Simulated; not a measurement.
# S: the cost of one run

Method: DFT PBE, scalar-relativistic, plane waves, PAW.

### 1 The system as given

It takes space group P4/nmm (No. 129, tetragonal). The conventional cell has a = 4.591 Å, b = 4.591 Å, c = 9.871 Å, α = 90.00°, β = 90.00°, γ = 90.00°. S (site symmetry 4mm) has 5 S at 3.00 to 3.25 Å in its first shell of neighbours. S (site symmetry -4m2) has 4 S at 2.81 Å in its first shell of neighbours. S (site symmetry 4mm) is surrounded by 1 S at 1.87 Å.

As a file:

```
CELL_PARAMETERS angstrom
4.59118 0.00000 0.00000
0.00000 4.59118 0.00000
0.00000 0.00000 9.87071
ATOMIC_POSITIONS crystal
S 0.00000 0.50000 0.65720
S 0.50000 0.00000 0.34280
S 0.00000 0.00000 0.00000
S 0.50000 0.50000 0.00000
S 0.00000 0.50000 0.16395
S 0.50000 0.00000 0.83605
S 0.00000 0.50000 0.35351
S 0.50000 0.00000 0.64649
```

The cell is invented: one element on all sites of the ScNiC2 type (P4/nmm, No. 129). Its size is a rough estimate.

### 2 The guess as it stands, on a coarse mesh

File input.yaml:

```yaml
crystal:
  lattice:
    - [4.59117959, 0.0, 0.0]
    - [0.0, 4.59117959, 0.0]
    - [0.0, 0.0, 9.87071376]
  atoms:
    - { symbol: S, position: [0.0, 0.5, 0.65720201] }
    - { symbol: S, position: [0.5, 0.0, 0.34279799] }
    - { symbol: S, position: [0.0, 0.0, 0.0] }
    - { symbol: S, position: [0.5, 0.5, 0.0] }
    - { symbol: S, position: [0.0, 0.5, 0.163949] }
    - { symbol: S, position: [0.5, 0.0, 0.836051] }
    - { symbol: S, position: [0.0, 0.5, 0.35351199] }
    - { symbol: S, position: [0.5, 0.0, 0.64648801] }
basis:
  ecutwfc: 420
kpoints:
  mp_grid: { grid: [4, 4, 2] }
hamiltonian:
  xc: pbe
scf:
  occupations: { method: gaussian, width: 0.1 }
  lower_state_search: "off"
output:
  forces: true
  stress: true
  eigenvalues: true
```

Run with:

```sh
$ dft run input.yaml --threads 1 --pin off --max-ram 2560MiB --backend cpu --events-out ev --progress --plain --runs-dir out
```

What time and memory should one allow on 1 thread of Intel Xeon at 2.50GHz (Skylake/Cascade Lake), shared host?

About 12 s, with a peak of 0.42 GiB.
